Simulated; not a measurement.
# LiPt2: the cost of one run

Program: an electronic-structure code. Level of theory: DFT PBE, scalar-relativistic, plane waves, PAW. These are calculated values, not measurements.

**1. The system as given**

Symmetry: I4/mmm, No. 139, tetragonal system. The conventional cell has a = 3.530 Å, b = 3.530 Å, c = 8.659 Å, α = 90.00°, β = 90.00°, γ = 90.00°. Li (site symmetry 4/mmm) has 10 Pt at 2.88 to 2.90 Å as nearest neighbours. Around Pt (site symmetry 4mm) lie 5 Pt at 2.86 to 2.90 Å and 5 Li at 2.88 to 2.90 Å.

Structure file:

```xyz
3
Lattice="-1.7649 1.7649 4.3295 1.7649 -1.7649 4.3295 1.7649 1.7649 -4.3295" Properties=species:S:1:pos:R:3 pbc="T T T"
Li    0.0000    0.0000    0.0000
Pt    0.0000    0.0000    5.7583
Pt    0.0000    0.0000    2.9008
```

This is candidate A: MoSi2 (C11b) type (I4/mmm, No. 139).

(A quick probe on a coarse mesh, which set the mesh and smearing, is not shown.)

**3. A loose first relaxation (candidate A)**

The input, input.yaml:

```yaml
crystal:
  lattice:
    - [-1.7649084295, 1.7649084295, 4.329540991]
    - [1.7649084295, -1.7649084295, 4.329540991]
    - [1.7649084295, 1.7649084295, -4.329540991]
  atoms:
    - { symbol: Li, position: [0.0, 0.0, 0.0] }
    - { symbol: Pt, position: [0.665, 0.665, 0.0] }
    - { symbol: Pt, position: [0.335, 0.335, 0.0] }
basis:
  ecutwfc: 420
kpoints:
  mp_grid: { grid: [6, 6, 6] }
hamiltonian:
  xc: pbe
scf:
  occupations: { method: gaussian, width: 0.1 }
  lower_state_search: "off"
output:
  forces: true
  stress: true
  eigenvalues: true
relax:
  adjacent_minimum: "off"
  f_tol: 0.04
  max_steps: 70
  cell: { stress_tol: 0.4 }
```

On the command line:

```console
dft run input.yaml --threads 1 --pin off --max-ram 2560MiB --backend cpu --events-out ev --progress --plain --runs-dir out
```

Q: Estimate wall time and peak memory on 1 thread of Arm Neoverse V1, shared host.

About 13 s, with a peak of 0.33 GiB.
